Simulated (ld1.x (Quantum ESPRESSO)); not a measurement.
# Ho: generating and testing a TM potential

Task: generate the file, and judge it by its errors in other configurations, its logarithmic derivatives, its ghosts and its cutoff.

The numbers are computed with ld1.x (Quantum ESPRESSO) 7.5 (PBEsol, scalar-relativistic, spin-unpolarised reference atom).

## Step 1: Settings

Typed settings, in words:

| Property | Result |
| --- | --- |
| element | holmium (Ho, Z = 67) |
| type | norm-conserving Troullier–Martins (Kleinman–Bylander form) |
| frozen core | [Kr] 4d10 |
| valence charge | 21 |
| reference configuration | 4f11 5s2 5p6 5d0 6s2 6p0 |
| partial waves | 5p (bound): rc 1.60 bohr; 5d (bound, empty): rc 2.50 bohr; 4f (bound): rc 1.25 bohr; 5s (bound): rc 1.15 bohr |
| occupied shells without a wave | 6s |
| local potential | the s channel |
| core correction | a·sin(br)/r model core, default radius (core density twice the valence density) |

The nodes and maxima of the atom's own shells, from an earlier all-electron run, set the scale for the radii.

All-electron outer shells of the reference configuration (PBEsol, scalar-relativistic, ld1.x):

```csv
shell,level (eV),outermost node (bohr),outermost maximum (bohr)
4p,-302.67,0.27,0.51
4d,-159.03,0.25,0.53
5s,-50.42,0.61,1.13
5p,-25.90,0.66,1.29
6s,-3.81,1.54,3.43
4f,-3.19,–,0.53
6p,-1.13,1.90,4.75
5d,-1.06,0.75,2.11
```

## Step 2: The generation run

Input file Ho.in:

```
 &input
   title='Ho', zed=67., rel=1, dft='PBESOL', iswitch=3,
   config='[Xe] 4f11 5d0 6s2 6p0',
   nld=4, rlderiv=2.70, eminld=-6.0, emaxld=5.0, deld=0.02
 /
 &inputp
   pseudotype=2, tm=.true., lloc=0,
   nlcc=.true.,
   file_pseudopw='Ho.UPF', file_wfcaegen='ae.wfc', file_wfcncgen='nc.wfc', file_beta='beta', file_chi='chi'
 /
4
5P  2  1   6.00   0.00  1.60  1.60  0.0
5D  3  2   0.00   0.00  2.50  2.50  0.0
4F  4  3  11.00   0.00  1.25  1.25  0.0
5S  1  0   2.00   0.00  1.15  1.15  0.0
 &test
   configts(1)='4f11 5s2 5p6 5d0 6s2 6p0'
 /
```

Command:

```sh
ld1.x < Ho.in > Ho.out
```

The output, Ho.out (without the banner and most projector matrices):

```text
     Program LD1 v.7.5
     --------------------------- All-electron run ----------------------------

     Ho
     scalar relativistic calculation

     atomic number is 67.00
     dft =PBESOL   lsd =0 sic =0 latt =0  beta=0.20 tr2=1.0E-14
     Exchange-correlation= PBESOL
                           (   1   4  10   8   0   0   0)
     mesh =1265 r(mesh) =  99.01857 a.u. xmin = -7.00 dx = 0.01250
     1 Ry =  13.60569312 eV, c = 137.03599908

     n l     nl                  e(Ry)          e(Ha)          e(eV)
     1 0     1S 1( 2.00)     -4077.6071     -2038.8036    -55478.6712
     2 0     2S 1( 2.00)      -682.0641      -341.0320     -9279.9548
     2 1     2P 1( 6.00)      -604.2869      -302.1434     -8221.7421
     3 0     3S 1( 2.00)      -152.3181       -76.1590     -2072.3932
     3 1     3P 1( 6.00)      -128.5556       -64.2778     -1749.0882
     4 0     4S 1( 2.00)       -30.0656       -15.0328      -409.0635
     4 1     4P 1( 6.00)       -22.2458       -11.1229      -302.6697
     3 2     3D 1(10.00)       -98.4044       -49.2022     -1338.8605
     5 0     5S 1( 2.00)        -3.7056        -1.8528       -50.4178
     5 1     5P 1( 6.00)        -1.9033        -0.9517       -25.8962
     4 2     4D 1(10.00)       -11.6885        -5.8443      -159.0303
     4 3     4F 1(11.00)        -0.2342        -0.1171        -3.1868
     5 2     5D 1( 0.00)        -0.0778        -0.0389        -1.0587
     6 0     6S 1( 2.00)        -0.2797        -0.1399        -3.8059
     6 1     6P 1( 0.00)        -0.0828        -0.0414        -1.1269

     final scf error:  9.6E-15 reached in  30 iterations

     Etot =  -25224.498643 Ry,  -12612.249321 Ha, -343196.787715 eV

     Ekin =   27281.050654 Ry,   13640.525327 Ha,  371177.603276 eV
     Encl =  -61828.697018 Ry,  -30914.348509 Ha, -841222.277822 eV
     Eh   =    9855.420429 Ry,    4927.710215 Ha,  134089.825957 eV
     Exc  =    -532.272708 Ry,    -266.136354 Ha,   -7241.939126 eV

     normalization and overlap integrals

     s(1S/1S) =  1.000000  <r> =   0.0207  <r2> =    0.0006  r(max) =   0.0132
     s(2S/2S) =  1.000000  <r> =   0.0881  <r2> =    0.0092  r(max) =   0.0749
     s(2P/2P) =  1.000000  <r> =   0.0781  <r2> =    0.0074  r(max) =   0.0605
     s(3S/3S) =  1.000000  <r> =   0.2299  <r2> =    0.0604  r(max) =   0.2113
     s(3P/3P) =  1.000000  <r> =   0.2289  <r2> =    0.0607  r(max) =   0.2086
     s(4S/4S) =  1.000000  <r> =   0.5189  <r2> =    0.3040  r(max) =   0.4821
     s(4P/4P) =  1.000000  <r> =   0.5503  <r2> =    0.3446  r(max) =   0.5068
     s(3D/3D) =  1.000000  <r> =   0.2079  <r2> =    0.0507  r(max) =   0.1687
     s(5S/5S) =  1.000000  <r> =   1.2765  <r2> =    1.8369  r(max) =   1.1278
     s(5P/5P) =  1.000000  <r> =   1.5214  <r2> =    2.6431  r(max) =   1.2941
     s(4D/4D) =  1.000000  <r> =   0.5966  <r2> =    0.4134  r(max) =   0.5261
     s(4F/4F) =  1.000001  <r> =   0.8560  <r2> =    1.0308  r(max) =   0.5261
     s(5D/5D) =  1.000000  <r> =   3.5465  <r2> =   16.4025  r(max) =   2.1071
     s(6S/6S) =  1.000000  <r> =   4.0473  <r2> =   18.6789  r(max) =   3.4308
     s(6P/6P) =  1.000000  <r> =   5.8534  <r2> =   39.7455  r(max) =   4.7484

     ------------------------ End of All-electron run ------------------------

     --------------------- Generating NC pseudopotential ---------------------

      Generating local pot.: lloc=0, matching radius rcloc =   1.1500

      Computing core charge for nlcc:

       r > 0.72 : true rho core
       r < 0.72 : rho core = a sin(br)/r    a=  59.73  b=   3.61

      Integrated core pseudo-charge :  18.48

      Wfc   5P  rcut= 1.600  Using Troullier-Martins method

      Wfc   5D  rcut= 2.510  Using Troullier-Martins method

      Wfc   4F  rcut= 1.246  Using Troullier-Martins method

     ------------------- End of pseudopotential generation -------------------

     [... the all-electron block is printed once more ...]


     Computing logarithmic derivative in   2.68875

       Warning: n=3, l=1 expected 1 nodes, found 0
       Setting wfc to zero for this iteration
       (This warning will only be printed once per wavefunction)

     Computing logarithmic derivative in   2.68875
     Computing the partial wave expansion
       no projector for channel:   0
     R is outside the sphere for l=    1 j= 0.00
     R is outside the sphere for l=    2 j= 0.00
     R is outside the sphere for l=    3 j= 0.00

     ---------------------- Testing the pseudopotential ----------------------

     Ho
     scalar relativistic calculation

     atomic number is 67.00   valence charge is 21.00
     dft =PBESOL   lsd =0 sic =0 latt =0  beta=0.20 tr2=1.0E-14
     mesh =1265 r(mesh) =  99.01857 xmin = -7.00 dx = 0.01250

     n l     nl             e AE (Ry)        e PS (Ry)    De AE-PS (Ry)
     4 3     4F   1(11.00)       -0.23422       -0.23422       -0.00001
     1 0     5S   1( 2.00)       -3.70564       -3.70570        0.00006
     2 1     5P   1( 6.00)       -1.90334       -1.90335        0.00002
     3 2     5D   1( 0.00)       -0.07781       -0.07781       -0.00000
     2 0     6S   1( 2.00)       -0.27972       -0.28221        0.00248
     3 1     6P   1( 0.00)       -0.08283       -0.02485       -0.05798  !

     eps = 9.0E-16  iter = 15

     Etot =  -25224.498643 Ry,  -12612.249321 Ha, -343196.787715 eV
     Etotps =  -380.770024 Ry,    -190.385012 Ha,   -5180.640095 eV

     Ekin =     370.735354 Ry,     185.367677 Ha,    5044.111454 eV
     Encl =    -633.333943 Ry,    -316.666972 Ha,   -8616.947278 eV
     Ehrt =     315.905694 Ry,     157.952847 Ha,    4298.115929 eV
     Ecxc =     -94.658764 Ry,     -47.329382 Ha,   -1287.898096 eV
     (Ecc =     -48.721680 Ry,     -24.360840 Ha,    -662.892227 eV)
     Epseu=    -339.418364 Ry,    -169.709182 Ha,   -4618.022104 eV

     ---------------------- End of pseudopotential test ----------------------
```

Run time: 7.4 s. Hardware: 1 thread of Neoverse-V1, shared host. (Generation and the later configuration tests together.)

Partial waves on a coarse radial grid (AE all-electron, PS pseudo):

| r (bohr) | 5d AE | 5d PS |
| --- | --- | --- |
| 0.125 | 0.1309 | 0.0009 |
| 0.250 | -0.0126 | 0.0070 |
| 0.375 | -0.1756 | 0.0226 |
| 0.500 | -0.1937 | 0.0505 |
| 0.625 | -0.1135 | 0.0912 |
| 0.750 | 0.0029 | 0.1431 |
| 0.875 | 0.1204 | 0.2028 |
| 1.000 | 0.2242 | 0.2657 |
| 1.125 | 0.3096 | 0.3269 |
| 1.250 | 0.3769 | 0.3822 |
| 1.375 | 0.4281 | 0.4290 |
| 1.500 | 0.4658 | 0.4657 |
| 1.625 | 0.4924 | 0.4926 |
| 1.750 | 0.5101 | 0.5106 |
| 1.875 | 0.5209 | 0.5214 |
| 2.000 | 0.5263 | 0.5266 |
| 2.125 | 0.5275 | 0.5277 |
| 2.250 | 0.5257 | 0.5257 |
| 2.375 | 0.5214 | 0.5214 |
| 2.500 | 0.5156 | 0.5156 |
| 2.625 | 0.5085 | 0.5085 |
| 2.750 | 0.5006 | 0.5006 |
| 2.875 | 0.4922 | 0.4922 |
| 3.000 | 0.4834 | 0.4834 |
| 3.125 | 0.4743 | 0.4743 |
| 3.250 | 0.4649 | 0.4649 |

[end of part 1 of 2]
